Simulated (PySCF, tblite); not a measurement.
# C₇H₁₃BS: geometry, infrared bands and NMR shifts

Aim: predict the infrared bands and NMR shifts of C₇H₁₃BS (`CCC#CB(CC)SC`).

Programs: tblite 0.8.0 and PySCF 2.14.0, with density-fitted response routines of our own. Each step states its level of theory. These are calculated values for one molecule in the gas phase, unless marked as measured. Atoms are numbered from 0 throughout.

## 1. The molecule as given

22 atoms, charge 0, multiplicity 1; geometry from: force field or distance geometry start.

Bonds of the start (Å): C0–C1 1.52, C1–C2 1.47, C2–C3 1.22, C3–B4 1.53, B4–C5 1.56, C5–C6 1.49, B4–S7 1.91, S7–C8 1.80, C0–H9 1.12, C0–H10 1.10, C0–H11 1.10, C1–H12 1.11, C1–H13 1.10, C5–H14 1.11, C5–H15 1.12, C6–H16 1.09, C6–H17 1.12, C6–H18 1.14, C8–H19 1.10, C8–H20 1.11, C8–H21 1.11.

## 2. Geometry optimisation with GFN2-xTB

What the job is given:

```
{"job": {"kind": "relax", "xc": "GFN2-xTB", "basis": "xTB"}, "charge": 0, "multiplicity": 1}
C      3.838800     0.121100     0.426100
C      3.101200    -0.843400    -0.482900
C      1.666100    -0.547600    -0.559900
C      0.479700    -0.277300    -0.659700
B     -1.012900     0.058100    -0.773200
C     -2.034500    -0.539700     0.250500
C     -2.199700    -2.022100     0.194300
S     -1.499800     1.742600    -1.530000
C     -2.274000     2.690800    -0.207100
H      4.870900     0.213500     0.013500
H      3.936200    -0.271100     1.445600
H      3.427300     1.139300     0.424500
H      3.595300    -0.743900    -1.467600
H      3.196000    -1.865600    -0.087200
H     -1.770200    -0.153100     1.259000
H     -3.043400    -0.107100     0.011100
H     -1.330100    -2.567100     0.571200
H     -2.587400    -2.407900    -0.778900
H     -3.024900    -2.253600     0.941800
H     -3.236000     3.079400    -0.586700
H     -2.426400     2.013500     0.660800
H     -1.682400     3.560600     0.132400
```

Launch:

```bash
> OMP_NUM_THREADS=1 python probes_run.py task.json out
```

This one command runs all jobs of the session in turn.

Log:

```text
step      E/eV     max force
  0    -707.82768    2.610
  1    -708.09977    1.500
  2    -708.21076    1.643
  3    -708.26883    2.880
  4    -708.34969    0.633
  5    -708.38098    0.486
  6    -708.40018    0.389
  7    -708.41906    0.376
  8    -708.43801    0.400
  9    -708.45180    0.324
 10    -708.46304    0.323
 11    -708.47554    0.320
 12    -708.49089    0.355
 13    -708.50977    0.447
 14    -708.53246    0.423
 15    -708.55750    0.324
 16    -708.58160    0.405
 17    -708.60027    0.335
 18    -708.61312    0.201
 19    -708.62429    0.217
 20    -708.63602    0.229
 21    -708.64772    0.251
 22    -708.65888    0.239
 23    -708.66923    0.223
 24    -708.67942    0.225
 25    -708.68937    0.242
 26    -708.69739    0.254
 27    -708.70120    0.299
 28    -708.70892    0.179
 29    -708.71563    0.172
 30    -708.72676    0.209
 31    -708.73274    0.238
 32    -708.73648    0.168
 33    -708.73902    0.105
 34    -708.74157    0.108
 35    -708.74398    0.104
 36    -708.74599    0.103
 37    -708.74762    0.088
 38    -708.74948    0.092
 39    -708.75193    0.116
 40    -708.75476    0.145
 41    -708.75753    0.151
 42    -708.76039    0.153
 43    -708.76364    0.158
 44    -708.76744    0.179
 45    -708.77115    0.138
 46    -708.77430    0.137
 47    -708.77622    0.120
 48    -708.77846    0.111
 49    -708.78111    0.125
 50    -708.78405    0.105
 51    -708.78691    0.121
 52    -708.78963    0.123
 53    -708.79230    0.125
 54    -708.79533    0.158
 55    -708.79918    0.166
 56    -708.80509    0.219
 57    -708.81077    0.210
 58    -708.81458    0.139
 59    -708.81840    0.125
 60    -708.82233    0.159
 61    -708.82708    0.202
 62    -708.82992    0.189
 63    -708.83448    0.204
 64    -708.83693    0.170
 65    -708.84059    0.139
 66    -708.84241    0.134
 67    -708.84602    0.152
 68    -708.84801    0.118
 69    -708.85019    0.121
 70    -708.85214    0.103
 71    -708.85390    0.111
 72    -708.85532    0.113
 73    -708.85651    0.068
 74    -708.85731    0.062
 75    -708.85784    0.054
 76    -708.85820    0.056
 77    -708.85856    0.037
 78    -708.85902    0.042
 79    -708.85954    0.042
 80    -708.85997    0.046
 81    -708.86041    0.050
 82    -708.86105    0.067
 83    -708.86199    0.076
 84    -708.86309    0.083
 85    -708.86418    0.077
 86    -708.86528    0.072
 87    -708.86658    0.097
 88    -708.86798    0.097
 89    -708.86911    0.066
 90    -708.86986    0.057
 91    -708.87054    0.048
 92    -708.87137    0.047
 93    -708.87226    0.056
 94    -708.87290    0.056
 95    -708.87336    0.039
 96    -708.87367    0.040
 97    -708.87398    0.036
 98    -708.87427    0.025
 99    -708.87444    0.032
100    -708.87454    0.019
101    -708.87463    0.020
102    -708.87472    0.025
103    -708.87480    0.018
104    -708.87486    0.018
105    -708.87490    0.016
106    -708.87495    0.016
107    -708.87501    0.020
108    -708.87509    0.016
109    -708.87519    0.018
110    -708.87530    0.024
111    -708.87547    0.027
112    -708.87571    0.030
113    -708.87605    0.038
114    -708.87649    0.044
115    -708.87695    0.044
116    -708.87742    0.055
117    -708.87797    0.059
118    -708.87867    0.062
119    -708.87942    0.065
120    -708.87917    0.118
121    -708.88027    0.045
122    -708.88050    0.041
123    -708.88082    0.027
124    -708.88101    0.022
125    -708.88115    0.016
126    -708.88121    0.015
127    -708.88126    0.015
128    -708.88131    0.013
129    -708.88136    0.017
130    -708.88141    0.016
131    -708.88145    0.018
132    -708.88150    0.017
133    -708.88157    0.017
134    -708.88164    0.022
135    -708.88172    0.022
136    -708.88178    0.019
137    -708.88184    0.021
138    -708.88189    0.017
139    -708.88194    0.025
140    -708.88200    0.018
141    -708.88206    0.017
142    -708.88212    0.019
143    -708.88220    0.021
144    -708.88231    0.020
145    -708.88242    0.020
146    -708.88251    0.018
147    -708.88257    0.018
148    -708.88260    0.014
149    -708.88263    0.009
```

Hardware: 1 thread of Arm Neoverse N1, shared host.

Relaxation path: (not every step is listed)

| step | energy from step 0 (eV) | largest force (eV/Å) |
| --- | --- | --- |
| 0 | 0.0000 | 2.6102 |
| 1 | -0.2721 | 1.5000 |
| 2 | -0.3831 | 1.6432 |
| 3 | -0.4411 | 2.8798 |
| 4 | -0.5220 | 0.6329 |
| 5 | -0.5533 | 0.4855 |
| 6 | -0.5725 | 0.3893 |
| 7 | -0.5914 | 0.3758 |
| 8 | -0.6103 | 0.4000 |
| 21 | -0.8200 | 0.2506 |
| 34 | -0.9139 | 0.1081 |
| 47 | -0.9485 | 0.1197 |
| 60 | -0.9946 | 0.1588 |
| 73 | -1.0288 | 0.0684 |
| 86 | -1.0376 | 0.0724 |
| 99 | -1.0468 | 0.0318 |
| 112 | -1.0480 | 0.0301 |
| 125 | -1.0535 | 0.0162 |
| 138 | -1.0542 | 0.0174 |
| 144 | -1.0546 | 0.0199 |
| 145 | -1.0547 | 0.0199 |
| 146 | -1.0548 | 0.0181 |
| 147 | -1.0549 | 0.0179 |
| 148 | -1.0549 | 0.0140 |
| 149 | -1.0549 | 0.0094 |

Close pairs (by a distance rule), those that changed most:

| bond | before (Å) | after (Å) | change (Å) |
| --- | --- | --- | --- |
| B4–S7 | 1.910 | 1.786 | -0.124 |
| C6–H18 | 1.137 | 1.089 | -0.048 |
| C5–C6 | 1.493 | 1.529 | +0.037 |
| C3–B4 | 1.534 | 1.501 | -0.033 |
| C6–H17 | 1.116 | 1.088 | -0.029 |
| C5–H15 | 1.124 | 1.095 | -0.028 |
| C0–H9 | 1.115 | 1.088 | -0.028 |
| C8–H20 | 1.111 | 1.085 | -0.026 |

The end geometry stands in the next job.

## 3. Infrared spectrum with GFN2-xTB

What the job is given:

```
{"job": {"kind": "ir", "xc": "GFN2-xTB", "basis": "xTB"}, "charge": 0, "multiplicity": 1}
C      4.011423    -0.207225     0.172615
C      2.964686    -1.068146    -0.536557
C      1.643478    -0.489068    -0.417454
C      0.550850     0.013767    -0.300827
B     -0.824359     0.595856    -0.152442
C     -2.081240    -0.329821     0.149514
C     -1.768092    -1.825287     0.217999
S     -0.975972     2.368372    -0.310120
C     -2.758728     2.687202    -0.072258
H      4.998797    -0.651675     0.068194
H      3.775853    -0.124871     1.231305
H      4.030491     0.793577    -0.252632
H      3.211419    -1.154305    -1.599567
H      2.954490    -2.075750    -0.108155
H     -2.536784    -0.029209     1.099946
H     -2.857035    -0.174494    -0.608022
H     -1.029617    -2.024673     0.991005
H     -1.361031    -2.171481    -0.729182
H     -2.665772    -2.400224     0.440143
H     -3.325657     2.210351    -0.865745
H     -3.074319     2.313703     0.896705
H     -2.893292     3.762786    -0.116883
```

Log:

```text
mode    cm-1     km/mol
  1       5.6      0.16
  2      50.5      2.30
  3      55.2      1.32
  4      69.5      2.06
  5     117.7      0.31
  6     144.7      0.51
  7     152.0      0.29
  8     174.8      0.55
  9     193.4      0.44
 10     228.0      0.21
 11     248.6      0.07
 12     301.7      2.20
 13     334.1      1.19
 14     392.4      1.35
 15     412.6     11.31
 16     470.5      0.44
 17     550.8      1.01
 18     722.4     13.21
 19     733.3     55.79
 20     808.9      9.04
 21     852.7    115.48
 22     932.5      1.36
 23     939.6     69.26
 24     968.6     23.23
 25     985.6      3.76
 26    1008.0      5.81
 27    1061.0      9.76
 28    1071.0      2.03
 29    1078.6      3.30
 30    1094.5     22.00
 31    1225.3      3.20
 32    1234.9     39.61
 33    1247.4      1.10
 34    1308.4      3.98
 35    1319.3      1.41
 36    1322.4     18.49
 37    1408.5      0.83
 38    1418.4      0.01
 39    1448.2      3.37
 40    1449.4      0.99
 41    1459.4      5.32
 42    1470.9      4.12
 43    1494.6      2.61
 44    1502.3      2.54
 45    1505.7      2.39
 46    1511.1      2.86
 47    2308.1    216.06
 48    2918.3     40.57
 49    2933.4     29.10
 50    2943.6     32.72
 51    2949.5     40.92
 52    3014.0     61.53
 53    3033.1     60.47
 54    3033.8      5.54
 55    3034.1     46.18
 56    3039.2      6.19
 57    3039.4     38.42
 58    3041.4     23.87
 59    3044.4     20.43
 60    3060.8      4.34
```

Which atoms move in the most intense modes:

| cm⁻¹ | km/mol | atoms |
| --- | --- | --- |
| 733 | 55.8 | H14 23 %, H15 23 %, C5 19 %, B4 16 % |
| 853 | 115.5 | B4 39 %, C1 18 %, H9 11 % |
| 940 | 69.3 | B4 33 %, H21 23 % |
| 2308 | 216.1 | C2 52 %, C3 47 % |
| 2950 | 40.9 | H12 57 %, H13 38 % |
| 3014 | 61.5 | H18 91 % |
| 3033 | 60.5 | H9 90 % |
| 3034 | 46.2 | H17 48 %, H16 41 % |

## 4. Nuclear shieldings: PBE0/pcSseg-1

Settings changed since step 3:

```diff
@@ -1,2 +1,2 @@
-{"job": {"kind": "ir", "xc": "GFN2-xTB", "basis": "xTB"}, "charge": 0, "multiplicity": 1}
+{"job": {"kind": "nmr", "xc": "PBE0", "basis": "pcSseg-1"}, "charge": 0, "multiplicity": 1}
 C      4.011423    -0.207225     0.172615
```

Level: GIAO PBE0/pcSseg-1 NMR shielding, non-relativistic, gas phase.

Log:

```text
coarse grid: 18376 points
cycle   1  E = -696.9070060071  dE =  8.541e-01  |g| = 5.034e-01  |ddm| = 4.360e+00
cycle   2  E = -696.8805587639  dE =  2.645e-02  |g| = 6.028e-01  |ddm| = 1.245e+00
cycle   3  E = -696.9678214135  dE = -8.726e-02  |g| = 1.999e-01  |ddm| = 7.074e-01
cycle   4  E = -696.9776810566  dE = -9.860e-03  |g| = 4.190e-02  |ddm| = 1.756e-01
cycle   5  E = -696.9780894119  dE = -4.084e-04  |g| = 1.275e-02  |ddm| = 4.920e-02
cycle   6  E = -696.9781317705  dE = -4.236e-05  |g| = 3.073e-03  |ddm| = 1.809e-02
cycle   7  E = -696.9781338980  dE = -2.128e-06  |g| = 8.188e-04  |ddm| = 4.015e-03
final grid: 171248 points
cycle   8  E = -697.0344607649  dE = -5.339e-05  |g| = 1.084e-02  |ddm| = 4.590e-02
cycle   9  E = -697.0344458308  dE =  1.493e-05  |g| = 1.321e-02  |ddm| = 2.207e-02
cycle  10  E = -697.0344905330  dE = -4.470e-05  |g| = 1.364e-03  |ddm| = 1.331e-02
cycle  11  E = -697.0344909376  dE = -4.046e-07  |g| = 5.800e-04  |ddm| = 1.563e-03
cycle  12  E = -697.0344910141  dE = -7.655e-08  |g| = 1.772e-04  |ddm| = 5.694e-04
cycle  13  E = -697.0344910222  dE = -8.105e-09  |g| = 3.281e-05  |ddm| = 2.058e-04
cycle  14  E = -697.0344910225  dE = -2.749e-10  |g| = 8.668e-06  |ddm| = 4.797e-05
converged SCF energy = -697.0344910225

GIAO shielding tensors (ppm)
atom      isotropic    diamagn.    paramagn.     s11        s22        s33       span
  0 C      170.450     246.300     -75.850    157.850    166.838    186.662     28.813
  1 C      169.088     250.986     -81.898    160.035    168.693    178.535     18.500
  2 C       46.899     276.886    -229.987    -24.286    -12.781    177.765    202.051
  3 C       94.217     260.962    -166.745      5.120      7.800    269.730    264.610
  4 B       40.662     194.911    -154.249    -21.889     30.722    113.153    135.043
  5 C      166.623     255.170     -88.547    146.327    171.528    182.013     35.686
  6 C      173.491     246.983     -73.492    164.521    172.764    183.187     18.666
  7 S      417.279    1060.623    -643.344    150.017    538.037    563.782    413.764
  8 C      169.293     252.084     -82.791    161.167    162.517    184.196     23.030
  9 H       30.584      25.870       4.713     26.089     27.593     38.069     11.980
 10 H       30.390      30.179       0.211     26.565     29.080     35.525      8.960
 11 H       30.330      29.643       0.687     26.383     28.917     35.689      9.305
 12 H       29.084      29.866      -0.782     24.121     28.194     34.938     10.817
 13 H       29.031      31.002      -1.971     23.552     28.669     34.870     11.318
 14 H       30.616      33.103      -2.488     24.847     31.648     35.352     10.505
 15 H       30.563      32.699      -2.136     24.639     31.780     35.270     10.631
 16 H       30.355      32.343      -1.988     26.181     29.283     35.601      9.420
 17 H       30.420      31.828      -1.408     26.493     28.993     35.775      9.282
 18 H       30.593      28.851       1.741     25.135     28.680     37.963     12.828
 19 H       29.516      30.310      -0.794     24.772     27.848     35.928     11.156
 20 H       29.515      30.778      -1.264     24.681     28.249     35.615     10.934
 21 H       29.644      28.224       1.419     24.267     27.185     37.480     13.213
```

It took 92 s on 1 thread of Arm Neoverse N1, shared host; peak memory 1 GiB.

Shifts follow as δ = σ(reference) − σ, with reference shieldings (ppm) from runs at the same level and on the same kind of geometry: ¹H TMS 31.72, ¹³C TMS 186.9, ¹¹B BF3·OEt2 100.1, ³³S CS2 504. The references are single molecules in the gas phase. Atoms listed in one row are averaged.

| atoms | environment | σ (ppm) | δ (ppm) | δ scaled to CDCl3 |
| --- | --- | --- | --- | --- |
| C2 | alkyne carbon | 46.9 | 140.0 | 134.8 |
| C3 | alkyne carbon | 94.2 | 92.7 | 88.6 |
| C5 | sp3 CH2 bonded to B | 166.6 | 20.3 | 17.9 |
| C1 | propargylic sp3 CH2 | 169.1 | 17.8 | 15.5 |
| C8 | methyl carbon bonded to S | 169.3 | 17.6 | 10.9 |
| C0 | methyl carbon | 170.5 | 16.5 | 14.2 |
| C6 | methyl carbon | 173.5 | 13.4 | 11.2 |
| H12, H13 | hydrogen on a propargylic sp3 CH2 | 29.06 | 2.66 | 2.61 |
| H19, H20, H21 | hydrogen on a methyl carbon bonded to S | 29.56 | 2.16 | 2.14 |
| H9, H10, H11 | hydrogen on a methyl carbon | 30.43 | 1.28 | 1.31 |
| H16, H17, H18 | hydrogen on a methyl carbon | 30.46 | 1.26 | 1.29 |
| H14, H15 | hydrogen on an sp3 CH2 bonded to B | 30.59 | 1.13 | 1.17 |
| B4 | boron bonded to 2 C, S | 40.7 | 59.4 | – |
| S7 | sulfur bonded to C, B | 417 | 86 | – |

The scaled column applies a straight-line fit of computed shieldings to shifts measured in CDCl3, with any fitted terms for Cl, Br or S neighbours (root-mean-square error 0.16 ppm for H, 1.9 ppm for C).

The run also stored atomic charges by several schemes (e):

| atoms | Mulliken | IAO | Hirshfeld | ESP fit |
| --- | --- | --- | --- | --- |
| C0 | -0.28 | -0.41 | -0.11 | -0.21 |
| C1 | -0.22 | -0.27 | -0.05 | 0.15 |
| C2 | -0.11 | 0.01 | -0.01 | 0.06 |
| C3 | -0.27 | -0.17 | -0.14 | -0.49 |
| B4 | 0.49 | 0.05 | 0.12 | 0.43 |
| C5 | -0.52 | -0.39 | -0.14 | 0.06 |
| C6 | -0.24 | -0.40 | -0.12 | -0.42 |
| S7 | -0.18 | 0.13 | -0.02 | -0.23 |
| C8 | -0.39 | -0.50 | -0.11 | -0.36 |

Mayer bond orders: C0–C1 1.06, C1–C2 1.10, C2–C3 2.60, C3–B4 1.07, B4–C5 0.97, C5–C6 1.08, B4–S7 1.20, S7–C8 1.00.

Orbitals, density, ELF and potential are computed afterwards from the orbital file.

Frontier orbitals at PBE0/pcSseg-1, with the share of their density that lies nearest to each atom:

| orbital | energy (eV) | lies on |
| --- | --- | --- |
| HOMO | -7.02 | S7 57 %; C2, C3 about 13 % each |
| LUMO | -1.11 | B4 39 %; C2 21 %; S7 13 % |

ELF in a plane through or near 11 of the atoms.

Values, 10 rows by 14 columns:
```
0.00 0.00 0.00 0.00 0.00 0.00 0.00 0.00 0.00 0.00 0.00 0.00 0.00 0.00
0.00 0.00 0.00 0.00 0.00 0.00 0.00 0.00 0.03 0.00 0.01 0.00 0.00 0.00
0.00 0.00 0.00 0.05 0.07 0.00 0.00 0.40 0.87 0.07 0.99 0.78 0.00 0.00
0.00 0.00 0.08 0.94 0.99 0.02 0.05 0.22 0.75 0.89 0.25 0.14 0.00 0.00
0.00 0.13 0.99 0.59 0.51 0.62 0.71 0.71 0.83 0.13 0.63 0.10 0.00 0.00
0.00 0.00 0.27 0.20 0.20 0.32 0.65 0.82 0.95 0.54 0.03 0.00 0.00 0.00
0.00 0.00 0.00 0.94 0.99 0.10 0.16 0.08 0.89 0.67 0.18 0.00 0.00 0.00
0.00 0.00 0.00 0.02 0.08 0.00 0.02 0.55 0.47 0.61 0.00 0.00 0.00 0.00
0.00 0.00 0.00 0.00 0.00 0.00 0.00 0.02 0.53 0.85 0.00 0.00 0.00 0.00
0.00 0.00 0.00 0.00 0.00 0.00 0.00 0.00 0.00 0.00 0.00 0.00 0.00 0.00
```
The map spans 15.2 Å across and 11.3 Å up, centred on the molecule. Atoms in the plane (x, y in Å): C1 (-3.2, -0.2), C2 (-1.7, 0.0), C3 (-0.5, 0.2), B4 (1.0, 0.3), C5 (1.9, -0.9), C6 (1.2, -2.3), S7 (1.6, 2.0), C8 (3.4, 1.8), H11 (-3.7, 1.9), H13 (-3.4, -1.2), H21 (3.8, 2.8).

On the surface of density 0.002 e/bohr³ the electrostatic potential runs from -0.97 V near S7 to 0.84 V near H21.

## 5. Summary of results

| quantity | value |
| --- | --- |
| strongest single infrared mode (GFN2-xTB) | 2308 cm⁻¹, 216 km/mol |
| zero-point energy (GFN2-xTB) | 114.2 kcal/mol |
| ¹³C shifts against TMS (PBE0/pcSseg-1) | 140.0, 92.7, 20.3, 17.8, 17.6, 16.5, 13.4 ppm |
| ¹H shifts against TMS (PBE0/pcSseg-1, means over atoms taken as alike) | 2.66, 2.16, 1.28, 1.26, 1.13 ppm |
| ¹¹B shifts against BF3·OEt2 (PBE0/pcSseg-1) | 59.4 ppm |
| ³³S shifts against CS2 (PBE0/pcSseg-1) | 86 ppm |
| surface potential, least and greatest | -0.97 V and 0.84 V |

**Reading.** Relaxing lowered the energy by 1.055 eV in 149 steps; the close pair that moved most is B4–S7, from 1.910 to 1.786 Å. All 60 modes are real, so the xTB geometry is a minimum. The strongest single mode, at 2308 cm⁻¹, moves mainly C2 and C3. Unscaled tight-binding wavenumbers are off by several per cent, some by more. Its intensities can rank the bands wrongly. At PBE0/pcSseg-1: Shielding is most anisotropic at S7 (span 414 ppm, paramagnetic term -643 ppm). By nearest atom (PBE0/pcSseg-1), the HOMO sits on S7 57 %; C2, C3 about 13 % each and the LUMO on B4 39 %; C2 21 %.
